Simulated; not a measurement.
# C3H9B: the cost of one run

Program: an electronic-structure code, Gaussian basis. Level of theory: PBE0-D4/def2-TZVP structures, single points in def2-TZVPP, no counterpoise correction. These are calculated values, not measurements.

Levels: SPW92, PBE-D4, BLYP-D4, r2SCAN-D4, B97M-V, PBE0-D4, B3LYP-D4, r2SCAN0-D4, BHLYP-D4, CAM-B3LYP-D4, wB97X-V, wB97M-V, B2PLYP, PBE-QIDH, RPA on PBE, Hartree-Fock, MP2, CCSD, CCSD(T).

Correlated methods freeze the cores. B3LYP uses VWN-RPA correlation. B2PLYP carries no dispersion term here.

94 further runs of the same task are left out: 94 set aside as unsound or not needed.

### 1 Starting geometry

The complex: 18 atoms, charge 0, spin multiplicity 1.

Atoms are counted from 1 here; the program's logs count them from 0.

Bond lengths: B1–C2 1.571 Å, B1–C3 1.571 Å, B1–C4 1.571 Å, C2–H10 1.093 Å, C2–H11 1.101 Å, C2–H12 1.093 Å, C3–H13 1.101 Å, C3–H14 1.093 Å, C3–H15 1.093 Å, C4–H16 1.093 Å, C4–H17 1.101 Å, C4–H18 1.093 Å, Si5–H6 1.485 Å, Si5–H7 1.485 Å, Si5–H8 1.484 Å, Si5–H9 1.485 Å. Angles: C2–B1–C3 119.8°, C2–B1–C4 119.8°, C3–B1–C4 119.9°, B1–C2–H10 114.2°, B1–C2–H11 106.5°, B1–C2–H12 114.2°, H10–C2–H11 106.0°, H10–C2–H12 109.3°, H11–C2–H12 106.0°, B1–C3–H13 106.7°, B1–C3–H14 114.1°, B1–C3–H15 114.1°, H13–C3–H14 106.0°, H13–C3–H15 106.0°, H14–C3–H15 109.3°, B1–C4–H16 114.1°, B1–C4–H17 106.7°, B1–C4–H18 114.1° and more.

Geometry (Å):

```
atom    x (Å)    y (Å)    z (Å)
  B1  -0.5433  -0.1934  -0.8191
  C2   0.6994   0.4311  -1.5490
  C3  -1.7721   0.7143  -0.4532
  C4  -0.6324  -1.7491  -0.6204
 Si5   1.5263   0.5388   2.3729
  H6   0.2741   0.0129   1.7729
  H7   1.1958   1.6599   3.2884
  H8   2.4284   1.0219   1.2984
  H9   2.1950  -0.5451   3.1360
 H10   1.6256  -0.1341  -1.4203
 H11   0.4755   0.4048  -2.6264
 H12   0.8809   1.4807  -1.3055
 H13  -2.4257   0.7337  -1.3385
 H14  -2.3847   0.3272   0.3645
 H15  -1.5127   1.7558  -0.2482
 H16   0.3372  -2.2420  -0.5151
 H17  -1.0824  -2.1597  -1.5370
 H18  -1.2851  -2.0576   0.1998
```

Its parts: C₃H₉B holds atoms 1, 2, 3, 4, 10, 11, 12, 13, 14, 15, 16, 17, 18; SiH₄ holds atoms 5, 6, 7, 8, 9. Each part counts its atoms afresh in its own runs.

### 2 Relaxing C₃H₉B alone

Contents of relax-a/in.yaml:

```yaml
crystal:
  periodic: [false, false, false]
  atoms:
    - {symbol: B, position_ang: [-0.543322, -0.193424, -0.819103]}
    - {symbol: C, position_ang: [0.699351, 0.431059, -1.549011]}
    - {symbol: C, position_ang: [-1.772053, 0.714260, -0.453241]}
    - {symbol: C, position_ang: [-0.632440, -1.749079, -0.620372]}
    - {symbol: H, position_ang: [1.625572, -0.134100, -1.420310]}
    - {symbol: H, position_ang: [0.475545, 0.404770, -2.626411]}
    - {symbol: H, position_ang: [0.880888, 1.480652, -1.305484]}
    - {symbol: H, position_ang: [-2.425664, 0.733679, -1.338548]}
    - {symbol: H, position_ang: [-2.384676, 0.327151, 0.364487]}
    - {symbol: H, position_ang: [-1.512739, 1.755815, -0.248194]}
    - {symbol: H, position_ang: [0.337184, -2.241964, -0.515116]}
    - {symbol: H, position_ang: [-1.082435, -2.159728, -1.537028]}
    - {symbol: H, position_ang: [-1.285097, -2.057646, 0.199778]}
basis:
  gaussian: {orbitals: def2-TZVP}
hamiltonian: {xc: pbe0, dispersion: d4}
relax: {f_tol: 0.005, max_steps: 200}
```

Command:

```bash
$ dft run in.yaml --threads 4 --pin off --events-out ev --progress --plain --max-ram 66560MiB --backend cuda --devices 0, --max-vram 37GiB
```

**Question.** How long does this run take on 1 × a share of an NVIDIA H100 with 4 threads of AMD EPYC 7R13, shared host?

About 18 s.
